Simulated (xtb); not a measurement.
**triplet AlSiN2H5 at GFN1-xTB (ddCOSMO toluene)**

Aim: a structure relaxation of triplet AlSiN2H5. 

Program for the calculation: xtb 6.7.1.

7 further runs of the same task are left out: 2 that didn't finish, 5 set aside as unsound or not needed.

### Step 1. Starting point

AlSiN2H5 has 9 atoms, charge 0, and is taken as a triplet. As SMILES of the parent species, `[NH2][Al]1[NH][SiH2]1`. Geometry: optimised at GFN2-xTB. The run starts from this shape.

Bond lengths: N1–Al2 1.789 Å, Al2–N3 1.843 Å, Al2–Si4 2.367 Å, N3–Si4 1.785 Å, N1–H5 1.018 Å, N1–H6 1.015 Å, N3–H7 1.018 Å, Si4–H8 1.484 Å, Si4–H9 1.484 Å. Some angles: N1–Al2–N3 142.3°, N1–Al2–Si4 169.5°, N3–Al2–Si4 48.2°, Al2–N3–Si4 81.4°, Al2–Si4–N3 50.4°, Al2–N1–H5 123.1°, Al2–N1–H6 129.1°, Al2–N3–H7 157.3°, Si4–N3–H7 121.3°, Al2–Si4–H8 128.2°.

### Step 2. A structure relaxation at GFN1-xTB (ddCOSMO toluene)

input.inp

```
$opt
   maxdispl=0.1
$end
```

struc.xyz

```xyz
9
start
N     -0.61023     1.99568    -1.20834
Al    -0.25632     0.51366    -0.27008
N      1.07631    -0.71213     0.07232
Si    -0.19822    -1.40829     1.10944
H      0.05786     2.42088    -1.84792
H     -1.45305     2.56128    -1.21822
H      1.99740    -1.14042     0.00645
H     -0.63121    -2.78869     0.77976
H      0.10586    -1.48817     2.55948
```

Run with:

```sh
$ xtb struc.xyz -c 0 -u 2 --cosmo toluene --gfn 1 --opt vtight --input input.inp > run.log
```

What it wrote:

```text
* xtb version 6.7.1
[...]
      * Solvation model:               COSMO
        Solvent                        toluene
[...]
        Solvent mass                       9.2140E+01 g/mol
[...]
          :  # basis functions                  38          :
[...]
          :  # electrons                        22          :
[...]
          :  Hamiltonian                  GFN1-xTB          :
[...]
          :  net charge                          0          :
          :  unpaired electrons                  2          :
[...]
   *** convergence criteria satisfied after 11 iterations ***
[...]
   *** GEOMETRY OPTIMIZATION CONVERGED AFTER 66 ITERATIONS ***
[...]
   *** convergence criteria satisfied after 3 iterations ***
[...]
         ::                     SUMMARY                     ::
         :::::::::::::::::::::::::::::::::::::::::::::::::::::
         :: total energy             -12.208115672006 Eh    ::
         :: w/o Gsasa/hb/shift       -12.195695322379 Eh    ::
         :: gradient norm              0.000180408678 Eh/a0 ::
         :: HOMO-LUMO gap              3.937756381815 eV    ::
         ::.................................................::
         :: SCC energy               -12.295055383122 Eh    ::
         :: -> electrostatic           0.045984624922 Eh    ::
         :: -> Gsolv                  -0.016058669035 Eh    ::
         ::    -> Gelec               -0.003638319407 Eh    ::
         ::    -> Gsasa               -0.012420349628 Eh    ::
         ::    -> Ghb                  0.000000000000 Eh    ::
         ::    -> Gshift               0.000000000000 Eh    ::
         :: repulsion energy           0.089646889617 Eh    ::
         :: dispersion energy         -0.002707178501 Eh    ::
         :: halogen bond corr.         0.000000000000 Eh    ::
[...]
        12        1.0000           -0.3202115              -8.7134 (HOMO)
        13                         -0.1755016              -4.7756 (LUMO)
[...]
     #   Z sym  total        # sym  WBO       # sym  WBO       # sym  WBO
 ---------------------------------------------------------------------------
     1   7      3.017 --     2      0.971     6      0.929     5      0.919
                             3      0.148
     2  13      2.259 --     1      0.971     3      0.651     4      0.504
     3   7      3.196 --     4      1.446     7      0.894     2      0.651
                             1      0.148
     4  14      3.869 --     3      1.446     8      0.922     9      0.909
                             2      0.504
     5   1      0.960 --     1      0.919
     6   1      0.962 --     1      0.929
     7   1      0.952 --     3      0.894
     8   1      0.996 --     4      0.922
     9   1      0.995 --     4      0.909
 ---------------------------------------------------------------------------
[...]
          | TOTAL ENERGY              -12.208115672006 Eh   |
          | GRADIENT NORM               0.000180408678 Eh/α |
          | HOMO-LUMO GAP               3.937756381815 eV   |
           -------------------------------------------------
[...]
```

Standard error:

```text
normal termination of xtb
```

It took 2.3 s on 1 thread of Arm Neoverse V1, shared host.

Step by step:

```
step  energy from the first frame kept (eV)
   0                                 0.0000
   3                                -0.9891
   6                                -1.3371
   9                                -1.5312
  12                                -1.6441
  15                                -1.7551
  18                                -1.7910
  21                                -1.8142
  24                                -1.8350
  27                                -1.8505
  30                                -1.8691
  33                                -1.8777
  36                                -1.8945
  39                                -1.8890
  42                                -1.9055
  45                                -1.9348
  48                                -1.9508
  51                                -1.9559
  54                                -1.9616
  57                                -1.9631
  60                                -1.9632
  63                                -1.9632
  65                                -1.9632
```

After the run. Bond lengths: N1–Al2 1.936 Å, Al2–N3 2.048 Å, N3–Si4 1.720 Å, N1–H5 1.021 Å, N1–H6 1.019 Å, N3–H7 1.015 Å, Si4–H8 1.477 Å, Si4–H9 1.480 Å. Angles: N1–Al2–N3 106.9°, Al2–N3–Si4 89.4°, Al2–N1–H5 109.7°, Al2–N1–H6 114.6°, Al2–N3–H7 119.2°, Si4–N3–H7 127.2°, N3–Si4–H8 111.5°, N3–Si4–H9 105.7°, H5–N1–H6 104.1°, H8–Si4–H9 101.6°.

### Step 3. Outcome

Level: GFN1-xTB (ddCOSMO toluene).

| quantity | value |
| --- | --- |
| total energy at the end | -12.20812 Eh |
| dipole moment | 4.94 D |
| HOMO energy (partly filled) | -8.71 eV |
| LUMO energy | -4.78 eV |
| dispersion energy | -7.11 kJ/mol |
| solvent term in the energy | -42.2 kJ/mol |

In words: At the final geometry: Bond lengths: N1–Al2 1.936 Å, Al2–N3 2.048 Å, N3–Si4 1.720 Å, N1–H5 1.021 Å, N1–H6 1.019 Å, N3–H7 1.015 Å, Si4–H8 1.477 Å, Si4–H9 1.480 Å. Angles: N1–Al2–N3 106.9°, Al2–N3–Si4 89.4°, Al2–N1–H5 109.7°, Al2–N1–H6 114.6°, Al2–N3–H7 119.2°, Si4–N3–H7 127.2°, N3–Si4–H8 111.5°, N3–Si4–H9 105.7°, H5–N1–H6 104.1°, H8–Si4–H9 101.6°. The optimisation took 66 steps and changed the energy by -1.963 eV.
